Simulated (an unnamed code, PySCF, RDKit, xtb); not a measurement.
# Solving CuSnCF, step by step

Only the formula CuSnCF is given. Aim: find the structure of lowest free energy at 298.15 K, then its properties.

The funnel: GFN2-xTB relaxations, single points with a density functional, relaxations at r2SCAN-D4/def2-SVP, harmonic vibrations, and a last energy at a higher level. All values are calculated.

8 further runs of the same task are left out: 8 set aside as unsound or not needed.

### 1 Candidates

A program enumerates the bonding patterns with one Lewis structure each (two rings at most, one unusual centre or charged pair), with their diastereomers. O–O, O–halogen and N–halogen bonds and N–N–N chains are not drawn. That gives 7 candidates.

```tsv
label	SMILES	spin
c004	F[C]1=[Sn+][Cu-]1	singlet
c086	F[C]#[Sn][Cu]	singlet
c121	F[C]([Cu])=[Sn]	singlet
c309	[F][Sn]#[C][Cu]	singlet
c410	[F][Sn]1=[C+][Cu-]1	singlet
c535	F[C]([Cu])=[Sn]	triplet
c925	[C+]#[Sn-]([F])[Cu]	singlet
```

Candidates are built by distance geometry, with a force field where one applies, in up to four conformers (letters a to d). 10 starts with atoms placed at random are added, to find patterns that the rules miss.

### 2 Cheap relaxation of all starts

All 18 starts are relaxed the same way. One of them, c410a (enumerated, embedded by distance geometry and UFF), in full:

File start.xyz:

```xyz
4
c410a
C      2.111070    -0.363905     0.646810
Cu     1.896906     1.515308    -0.673584
F     -1.025501    -1.926443    -0.587618
Sn     0.478360    -0.717214    -0.263493
```

Launch:

```console
xtb start.xyz --gfn 2 --opt
```

Standard output (excerpt; [...] marks lines left out):

```text
* xtb version 6.7.1
[...]
          :  # basis functions                  28          :
[...]
          :  # electrons                        26          :
[...]
          :  Hamiltonian                  GFN2-xTB          :
[...]
          :  net charge                          0          :
          :  unpaired electrons                  0          :
[...]
   *** convergence criteria satisfied after 20 iterations ***
[...]
   *** GEOMETRY OPTIMIZATION CONVERGED AFTER 11 ITERATIONS ***
[...]
   *** convergence criteria satisfied after 3 iterations ***
[...]
         ::                     SUMMARY                     ::
         :::::::::::::::::::::::::::::::::::::::::::::::::::::
         :: total energy             -12.732554376221 Eh    ::
         :: gradient norm              0.000333267441 Eh/a0 ::
         :: HOMO-LUMO gap              0.854910094349 eV    ::
         ::.................................................::
         :: SCC energy               -12.752419682290 Eh    ::
         :: -> isotropic ES            0.008188270550 Eh    ::
         :: -> anisotropic ES          0.010784106735 Eh    ::
         :: -> anisotropic XC         -0.006352820300 Eh    ::
         :: -> dispersion             -0.002640400703 Eh    ::
         :: repulsion energy           0.019865306068 Eh    ::
         :: add. restraining           0.000000000000 Eh    ::
         :: total charge              -0.000000000000 e     ::
         :::::::::::::::::::::::::::::::::::::::::::::::::::::
[...]
        13        2.0000           -0.3174681              -8.6387 (HOMO)
        14        0.0000           -0.2860508              -7.7838 (LUMO)
[...]
     #   Z          covCN         q      C6AA      α(0)
     1   6 C        1.754    -0.283    39.973    10.225
     2  29 Cu       1.216     0.271   145.047    27.426
     3   9 F        0.684    -0.384    13.333     4.311
     4  50 Sn       1.934     0.396   443.123    45.184
[...]
     #   Z sym  total        # sym  WBO       # sym  WBO       # sym  WBO
 ---------------------------------------------------------------------------
     1   6 C    2.704 --     4 Sn   1.672     2 Cu   0.862     3 F    0.170
     2  29 Cu   1.106 --     1 C    0.862     4 Sn   0.235
     3   9 F    1.090 --     4 Sn   0.910     1 C    0.170
     4  50 Sn   2.817 --     1 C    1.672     3 F    0.910     2 Cu   0.235
 ---------------------------------------------------------------------------
[...]
molecular dipole:
                 x           y           z       tot (Debye)
 q only:        1.214       1.908      -0.301
   full:        0.399       2.412      -1.155       6.873
molecular quadrupole (traceless):
[...]
          | TOTAL ENERGY              -12.732554376221 Eh   |
          | GRADIENT NORM               0.000333267441 Eh/α |
          | HOMO-LUMO GAP               0.854910094349 eV   |
           -------------------------------------------------
[...]
```

### 3 Distinct minima at GFN2-xTB

18 of the 18 relaxations converged; 11 ended on a minimum already found. 7 distinct structures remain:

```tsv
label	start	SMILES after	spin	energy (kcal/mol)
c524	random	[F][Cu][C][Sn] ‡	singlet	0.0
c406	random and drawn	[F][C]1[Cu][Sn]1 ‡	singlet	0.1
c799	random	[F][Cu][C][Sn] ‡	singlet	1.0
c309a	drawn	[F][Sn][C][Cu] ‡	singlet	22.0
c941	random	[F][Sn][C][Cu] ‡	singlet	22.3
c535b	drawn	[F][C]([Cu])[Sn] ‡	triplet	45.6
c925a	drawn	[C][Sn]([F])[Cu] ‡	singlet	54.4
```

‡ marks the bonded skeleton alone, with all bonds drawn single: no Lewis structure was assigned that passes a check against the bond lengths.

GFN2-xTB has no spin polarisation, so it can't rank spin states and is rough for open shells.

### 4 Screening with a density functional

A choice of the minima (the low ones first, few conformers of a pattern, up to a cap) and the lowest that fell apart get a single point at r2SCAN-D4/def2-SVP on the tight-binding geometry, and one at HF/STO-3G for comparison. The lowest singlets are also tried as triplets at the same geometry (label ending in t). The first, c524:

File input.yaml:

```yaml
crystal:
  periodic: [false, false, false]
  atoms:
    - {symbol: C, position_ang: [-0.155570, 1.125873, -0.559466]}
    - {symbol: Cu, position_ang: [0.128505, -0.662106, -0.631592]}
    - {symbol: F, position_ang: [0.385624, -2.308400, -0.696021]}
    - {symbol: Sn, position_ang: [-0.529458, 3.142883, -0.460571]}
basis:
  gaussian:
    orbitals: def2-SVP
hamiltonian:
  xc: {name: r2SCAN}
  dispersion: d4
scf:
  lower_state_search: off
output: {orbitals: {seedname: orbitals}}
```

Launch:

```console
dft run input.yaml --threads 1 --pin off --max-ram 2610MiB --events-out events.jsonl --progress --plain --runs-dir runs
```

Standard output (excerpt; [...] marks lines left out):

```text
Warning: RAYON_NUM_THREADS=1 ignored (pool sized by the plan → 1); use --threads N
Functional definition: r2SCAN
  name "r2SCAN"
[...]
981 factors; their error is unknown
[...]
mean field -54213.34350106 eV, -1992.3036265400 hartree, gradient 2.5e-6 eV, S^2 0.000000; 0 other end points of the search recorded, 0 dependent functions left out
reference -54213.34352278 eV, -1992.3036273381 hartree; 33, 33 occupied and 52, 52 virtual orbitals, 981 factors
Total energy: -54213.36647622 eV, -1992.3044708615 hartree
Checks for a lower state left out: stability, starts, cluster_reference, orbital_swaps, neighbouring_geometries, increment
```

It took 11 s on 1 thread of Intel Xeon 6975P-C (Granite Rapids), shared host.

Relative energies in kcal/mol, each column from its lowest structure that stays in one piece:

```tsv
label	SMILES	spin	GFN2-xTB	HF/STO-3G	r2SCAN-D4/def2-SVP
c406	[F][C]1[Cu][Sn]1 ‡	singlet	0.1	111.9	0.0
c524t	[F][Cu][C][Sn] ‡	triplet	–	–	12.2
c535b	[F][C]([Cu])[Sn] ‡	triplet	45.6	0.0	25.4
c524	[F][Cu][C][Sn] ‡	singlet	0.0	137.4	30.4
c799	[F][Cu][C][Sn] ‡	singlet	1.0	135.5	31.4
c406t	[F][C]1[Cu][Sn]1 ‡	triplet	–	–	34.7
c309a	[F][Sn][C][Cu] ‡	singlet	22.0	175.2	41.1
c941	[F][Sn][C][Cu] ‡	singlet	22.3	176.1	41.3
```

‡ marks the bonded skeleton alone, with all bonds drawn single: no Lewis structure was assigned that passes a check against the bond lengths.

### 5 Third filter: density-functional geometries

3 candidates are relaxed at r2SCAN-D4/def2-SVP (chosen among the lowest in one piece, with other spins of them). The first, c406:

File input.yaml:

```yaml
crystal:
  periodic: [false, false, false]
  atoms:
    - symbol: C
      position_ang: [-0.119164, 0.332879, 0.422368]
    - symbol: Cu
      position_ang: [1.437668, -0.647135, -0.371335]
    - symbol: F
      position_ang: [0.142356, 1.167465, 1.458298]
    - symbol: Sn
      position_ang: [-1.080149, -0.666359, -0.968372]
basis:
  gaussian: {orbitals: def2-SVP}
hamiltonian: {xc: r2scan, dispersion: d4}
scf: {lower_state_search: off}
relax: {f_tol: 0.003}
```

Launch:

```console
dft run input.yaml --threads 1 --pin off --max-ram 2610MiB --events-out events.jsonl --progress --plain --runs-dir runs
```

Standard output (excerpt; [...] marks lines left out):

```text
Warning: RAYON_NUM_THREADS=1 ignored (pool sized by the plan → 1); use --threads N
[...]
[... 2 set-up lines as earlier in the session ...]
[...]
981 factors; their error is unknown
[...]
mean field -54214.66154704 eV, -1992.3520638364 hartree, gradient 2.7e-6 eV, S^2 0.000000; 0 other end points of the search recorded, 0 dependent functions left out
[...]
reference -54214.66156136 eV, -1992.3520643627 hartree; 33, 33 occupied and 52, 52 virtual orbitals, 981 factors
relax step   1: F+E_penalty+E_count = -54214.68552670 eV  Δ(F+E_penalty+E_count) = +0.000e0 eV  max|allowed force component| = 1.604e0 eV/Å  Δτ_max = 0.0000 Å  (20 SCF iters, accepted)
[...]
relax step   5: F+E_penalty+E_count = -54214.80378638 eV  Δ(F+E_penalty+E_count) = -1.916e-3 eV  max|allowed force component| = 1.671e-2 eV/Å  Δτ_max = 0.0106 Å  (24 SCF iters, accepted)
[...]
relax step   6: F+E_penalty+E_count = -54214.80379618 eV  Δ(F+E_penalty+E_count) = -9.803e-6 eV  max|allowed force component| = 8.491e-4 eV/Å  Δτ_max = 0.0009 Å  (16 SCF iters, accepted)
Total energy: -54214.80381019 eV, -1992.3572919107 hartree
Atom 0 at    -0.064217     0.337519     0.439472 Å, force     0.000456     0.000380     0.000681 eV/Å
Atom 1 at     1.374487    -0.620468    -0.354395 Å, force     0.000039     0.000140     0.000154 eV/Å
Atom 2 at     0.144892     1.158156     1.448446 Å, force     0.000166     0.000041     0.000014 eV/Å
Atom 3 at    -1.074452    -0.688358    -0.992564 Å, force    -0.000661    -0.000561    -0.000849 eV/Å
Dipole moment:     0.440161    -0.228495    -0.167202 e Å
Checks for a lower state left out: stability, starts, cluster_reference, orbital_swaps, neighbouring_geometries, increment
```

Wall time 12 s (1 thread of Intel Xeon 6975P-C (Granite Rapids), shared host).

Energy change by step (eV): 0.0000, -0.0890, -0.1163, -0.1163, -0.1183, -0.1183.

After the run. Bond lengths: C1–Cu2 1.902 Å, C1–F3 1.317 Å, C1–Sn4 2.031 Å, Cu2–Sn4 2.532 Å. Angles: C1–Cu2–Sn4 52.2°, Cu2–C1–F3 120.9°, Cu2–C1–Sn4 80.1°, F3–C1–Sn4 159.0°, C1–Sn4–Cu2 47.7°.

### 6 After refinement

```tsv
label	spin	r2SCAN-D4/def2-SVP (kcal/mol)	r2SCAN-D4/def2-SVP, relaxed (kcal/mol)	time	note
c406	singlet	0.0	0.0	12 s	
c524t	triplet	12.2	12.6	42 s	
c535b	triplet	25.4	18.9	94 s	rearranged to [F][C]1[Cu][Sn]1 ‡
```

‡ marks the bonded skeleton alone, with all bonds drawn single: no Lewis structure was assigned that passes a check against the bond lengths.

c406: Bond lengths: C1–Cu2 1.902 Å, C1–F3 1.317 Å, C1–Sn4 2.031 Å, Cu2–Sn4 2.532 Å. Angles: C1–Cu2–Sn4 52.2°, Cu2–C1–F3 120.9°, Cu2–C1–Sn4 80.1°, F3–C1–Sn4 159.0°, C1–Sn4–Cu2 47.7°.

c524t: Bond lengths: C1–Cu2 1.757 Å, Cu2–F3 1.740 Å, C1–Sn4 2.055 Å. Angles: C1–Cu2–F3 180.0°, Cu2–C1–Sn4 180.0°.

c535b: Bond lengths: C1–Cu2 1.891 Å, C1–F3 1.322 Å, C1–Sn4 2.216 Å, Cu2–Sn4 2.568 Å. Angles: C1–Cu2–Sn4 57.2°, Cu2–C1–F3 131.9°, Cu2–C1–Sn4 77.0°, F3–C1–Sn4 127.0°, C1–Sn4–Cu2 45.8°.

### 7 Vibrations and thermal terms

The lowest few in one piece go on as finalists. Harmonic vibrations at r2SCAN-D4/def2-SVP test each finalist and give the zero-point energy and the thermal terms. The first, c406:

File input.yaml:

```yaml
crystal:
  periodic: [false, false, false]
  atoms:
    - {symbol: C, position_ang: [-0.064217, 0.337519, 0.439472]}
    - {symbol: Cu, position_ang: [1.374487, -0.620468, -0.354395]}
    - {symbol: F, position_ang: [0.144892, 1.158156, 1.448446]}
    - {symbol: Sn, position_ang: [-1.074452, -0.688358, -0.992564]}
basis:
  gaussian:
    orbitals: def2-SVP
hamiltonian:
  xc: r2scan
  dispersion: d4
scf:
  lower_state_search: "off"
phonons: {}
```

Launch:

```console
dft run input.yaml --threads 1 --pin off --max-ram 2610MiB --events-out events.jsonl --progress --plain --runs-dir runs
```

Standard output (excerpt; [...] marks lines left out):

```text
Warning: RAYON_NUM_THREADS=1 ignored (pool sized by the plan → 1); use --threads N
[... 2 set-up lines as earlier in the session ...]
[...]
981 factors; their error is unknown
[...]
mean field -54214.77986930 eV, -1992.3564120990 hartree, gradient 2.2e-6 eV, S^2 0.000000; 0 other end points of the search recorded, 0 dependent functions left out
[...]
reference -54214.77988334 eV, -1992.3564126152 hartree; 33, 33 occupied and 52, 52 virtual orbitals, 981 factors
[...]
981 factors; their error is unknown
mean field -54214.77982779 eV, -1992.3564105736 hartree, gradient 1.9e-6 eV, S^2 0.000000; 0 other end points of the search recorded, 0 dependent functions left out
[...]
reference -54214.77984182 eV, -1992.3564110893 hartree; 33, 33 occupied and 52, 52 virtual orbitals, 981 factors
[...]
981 factors; their error is unknown
[...]
981 factors; their error is unknown
mean field -54214.77984381 eV, -1992.3564111623 hartree, gradient 1.9e-6 eV, S^2 0.000000; 0 other end points of the search recorded, 0 dependent functions left out
[...]
reference -54214.77985785 eV, -1992.3564116783 hartree; 33, 33 occupied and 52, 52 virtual orbitals, 981 factors
Total energy: -54214.80385200 eV, -1992.3572934470 hartree
Atom 0 at    -0.064217     0.337519     0.439472 Å, force     0.000130     0.000142     0.000328 eV/Å
Atom 1 at     1.374487    -0.620468    -0.354395 Å, force     0.000128     0.000159     0.000198 eV/Å
Atom 2 at     0.144892     1.158156     1.448446 Å, force     0.000509     0.000450     0.000571 eV/Å
Atom 3 at    -1.074452    -0.688358    -0.992564 Å, force    -0.000768    -0.000751    -0.001096 eV/Å
Dipole moment:     0.440161    -0.228494    -0.167201 e Å
Vibrations: 172.77 195.18 281.39 439.00 555.43 1282.92 cm⁻¹, zero-point energy 0.181432 eV
Checks for a lower state left out: stability, starts, cluster_reference, orbital_swaps, neighbouring_geometries, increment
```

It took 45 s on 1 thread of Intel Xeon 6975P-C (Granite Rapids), shared host.

### 8 Zero-point energy and free-energy terms

At 298.15 K and 1 atm, ideal gas, rigid rotor and harmonic oscillator:

```tsv
label	SMILES	spin	point group	lowest mode (cm⁻¹)	zero-point (kcal/mol)	G − E (kcal/mol)
c406	[F][C]1[Cu][Sn]1 ‡	singlet	Cs	173	4.2	-15.3
c524t	[F][Cu][C][Sn] ‡	triplet	C∞v	60	3.4	-16.3
c535b	[F][C]1[Cu][Sn]1 ‡	triplet	C1	148	3.8	-17.0
```

Chiral structures get −RT ln 2 for their mirror image.

‡ marks the bonded skeleton alone, with all bonds drawn single: no Lewis structure was assigned that passes a check against the bond lengths.

### 9 Energies at the top level

Each finalist gets a single point at CCSD(T)/def2-TZVP.

c406, CCSD(T)/def2-TZVP:

Changes to input.yaml since step 7:

```diff
@@ -9,8 +9,5 @@
   gaussian:
-    orbitals: def2-SVP
-hamiltonian:
-  xc: r2scan
-  dispersion: d4
-scf:
-  lower_state_search: "off"
-phonons: {}
+    orbitals: def2-TZVP
+correlation:
+  method: ccsd_t
+  frozen_orbitals: {C: 1, Cu: 5, F: 1, Sn: 4}
```

Launch:

```console
dft run input.yaml --threads 1 --pin off --max-ram 2610MiB --events-out events.jsonl --progress --plain --runs-dir runs
```

Standard output (excerpt; [...] marks lines left out):

```text
Warning: RAYON_NUM_THREADS=1 ignored (pool sized by the plan → 1); use --threads N
Functional definition: HF
  name "HF"
[...]
1367 factors; integrals over basis functions are off by at most 5.0e-4 eV
[...]
mean field -54137.83257545 eV, -1989.5286512071 hartree, gradient 4.6e-6 eV, S^2 0.000000; 2 other end points of the search recorded, 0 dependent functions left out; unrestricted orbitals would lower it
determinant -54137.83257545 eV, -1989.5286512071 hartree, with singles and doubles -54173.66164903 eV, -1990.8453453752 hartree
determinant -54134.52343984 eV, -1989.4070427163 hartree, with singles and doubles -54169.52237549 eV, -1990.6932298781 hartree
11 core orbitals not correlated, not the lowest: weight in the atoms' cores, before any rotation towards them, 1.000 or more for the frozen orbitals, at most 0.000 for the correlated occupied ones
reference -54137.83257545 eV, -1989.5286512071 hartree; 22, 22 occupied and 124, 124 virtual orbitals, 1367 factors
second order -39.86389220 eV of doubles, -0.00000000 eV of singles
cycle   1  -35.82025488 eV  change    8.8e-3 eV  update   8.3e-3
[...]
cycle  12  -35.82698794 eV  change   -4.7e-6 eV  update   1.3e-5
perturbative correction -1.56072290 eV, -0.0573555086 hartree
Total energy: -54175.22028630 eV, -1990.9026242381 hartree
```

Wall time 89 s (1 thread of Intel Xeon 6975P-C (Granite Rapids), shared host); peak memory 1.6 GiB.

### 10 c524t at CCSD(T)/def2-TZVP

File input.yaml:

```yaml
crystal:
  periodic: [false, false, false]
  atoms:
    - symbol: C
      position_ang: [0.000000, 0.000000, -0.800023]
    - symbol: Cu
      position_ang: [0.000000, 0.000000, 0.957319]
    - symbol: F
      position_ang: [0.000000, 0.000000, 2.697613]
    - symbol: Sn
      position_ang: [0.000000, 0.000000, -2.854910]
basis:
  gaussian:
    orbitals: def2-TZVP
magnetization:
  spin_polarized: true
  initial_magnetization: 2
correlation:
  method: ccsd_t
  frozen_orbitals: {C: 1, Cu: 5, F: 1, Sn: 4}
scf:
  omitted_lower_state_checks: [cluster_reference]
```

Launch:

```console
dft run input.yaml --threads 1 --pin off --max-ram 2610MiB --events-out events.jsonl --progress --plain --runs-dir runs
```

Standard output (excerpt; [...] marks lines left out):

```text
Warning: RAYON_NUM_THREADS=1 ignored (pool sized by the plan → 1); use --threads N
[... 2 set-up lines as earlier in the session ...]
[...]
1356 factors; integrals over basis functions are off by at most 8.0e-4 eV
[...]
mean field -54139.50074684 eV, -1989.5899553747 hartree, gradient 9.5e-6 eV, S^2 2.723490; 26 other end points of the search recorded, 0 dependent functions left out
11 core orbitals not correlated, not the lowest: weight in the atoms' cores, before any rotation towards them, 1.000 or more for the frozen orbitals, at most 0.000 for the correlated occupied ones
reference -54139.50074684 eV, -1989.5899553747 hartree; 23, 21 occupied and 123, 125 virtual orbitals, 1356 factors
second order -33.79017717 eV of doubles, -0.00000000 eV of singles
cycle   1  -30.89543452 eV  change     2.9e0 eV  update   2.0e-1
[...]
cycle  23  -33.01087847 eV  change   -2.8e-5 eV  update   1.6e-5
perturbative correction -1.11099320 eV, -0.0408282470 hartree
Total energy: -54173.62261850 eV, -1990.8439110298 hartree
Checks for a lower state left out: cluster_reference
```

Wall time 3.8 min (1 thread of Intel Xeon 6975P-C (Granite Rapids), shared host); peak memory 2.1 GiB.

Not all finalists finished at this level, so the ranking falls back on r2SCAN-D4/def2-SVP.

The reference is strongly spin-contaminated for c524t (⟨S²⟩ 2.72), so the correlated energies there are unreliable.

For c406 the log finds that unrestricted Hartree-Fock orbitals lie lower, a sign to watch the closed-shell reference there.

### 11 Putting it together

Energies in kcal/mol from c406; G adds the thermal terms to the r2SCAN-D4/def2-SVP energy.

```tsv
label	SMILES	spin	r2SCAN-D4/def2-SVP, relaxed	G	share at equilibrium	T1
c406	[F][C]1[Cu][Sn]1 ‡	singlet	0.0	0.0	100.0 %	0.025
c524t	[F][Cu][C][Sn] ‡	triplet	12.6	11.6	< 0.1 %	0.061
c535b	[F][C]1[Cu][Sn]1 ‡	triplet	18.9	17.2	< 0.1 %	–
```

‡ marks the bonded skeleton alone, with all bonds drawn single: no Lewis structure was assigned that passes a check against the bond lengths.

Lowest found: c406, `[F][C]1[Cu][Sn]1` ‡, a singlet of point group Cs. Bond lengths: C1–Cu2 1.902 Å, C1–F3 1.317 Å, C1–Sn4 2.031 Å, Cu2–Sn4 2.532 Å. Angles: C1–Cu2–Sn4 52.2°, Cu2–C1–F3 120.9°, Cu2–C1–Sn4 80.1°, F3–C1–Sn4 159.0°, C1–Sn4–Cu2 47.7°.

```xyz
4

C    -0.0642    0.3375    0.4395
Cu    1.3745   -0.6205   -0.3544
F     0.1449    1.1582    1.4484
Sn   -1.0745   -0.6884   -0.9926
```

‡ marks the bonded skeleton alone, with all bonds drawn single: no Lewis structure was assigned that passes a check against the bond lengths.

### 12 Density, orbitals and dipole (PBE0/def2-TZVPD)

File input.yaml:

```yaml
basis:
  gaussian:
    orbitals: def2-TZVPD
crystal:
  periodic: [false, false, false]
  atoms:
    - symbol: C
      position_ang: [-0.064217, 0.337519, 0.439472]
    - symbol: Cu
      position_ang: [1.374487, -0.620468, -0.354395]
    - symbol: F
      position_ang: [0.144892, 1.158156, 1.448446]
    - symbol: Sn
      position_ang: [-1.074452, -0.688358, -0.992564]
hamiltonian:
  xc: {name: PBE0}
output:
  forces: true
  orbitals: {seedname: orbitals}
```

Launch:

```console
dft run input.yaml --threads 1 --pin off --max-ram 2610MiB --events-out events.jsonl --progress --plain --runs-dir runs
```

Standard output (excerpt; [...] marks lines left out):

```text
Warning: RAYON_NUM_THREADS=1 ignored (pool sized by the plan → 1); use --threads N
Functional definition: PBE0
  name "PBE0"
[...]
1407 factors; their error is unknown
[...]
mean field -54215.56336586 eV, -1992.3852050668 hartree, gradient 3.9e-5 eV, S^2 0.000000; 0 other end points of the search recorded, 0 dependent functions left out
[...]
reference -54215.56340136 eV, -1992.3852063712 hartree; 33, 33 occupied and 148, 148 virtual orbitals, 1407 factors
Total energy: -54215.56340136 eV, -1992.3852063712 hartree
Atom 0 at    -0.064217     0.337519     0.439472 Å, force    -0.593498    -0.059664    -0.205143 eV/Å
Atom 1 at     1.374487    -0.620468    -0.354395 Å, force     0.497950    -0.128757    -0.037232 eV/Å
Atom 2 at     0.144892     1.158156     1.448446 Å, force     0.018486    -0.135583    -0.154665 eV/Å
Atom 3 at    -1.074452    -0.688358    -0.992564 Å, force     0.077062     0.324004     0.397039 eV/Å
Dipole moment:     0.271658    -0.258136    -0.240358 e Å
```

Wall time 7.2 s (1 thread of Intel Xeon 6975P-C (Granite Rapids), shared host); peak memory 0.51 GiB.

(Continued in part 2 of 2.)
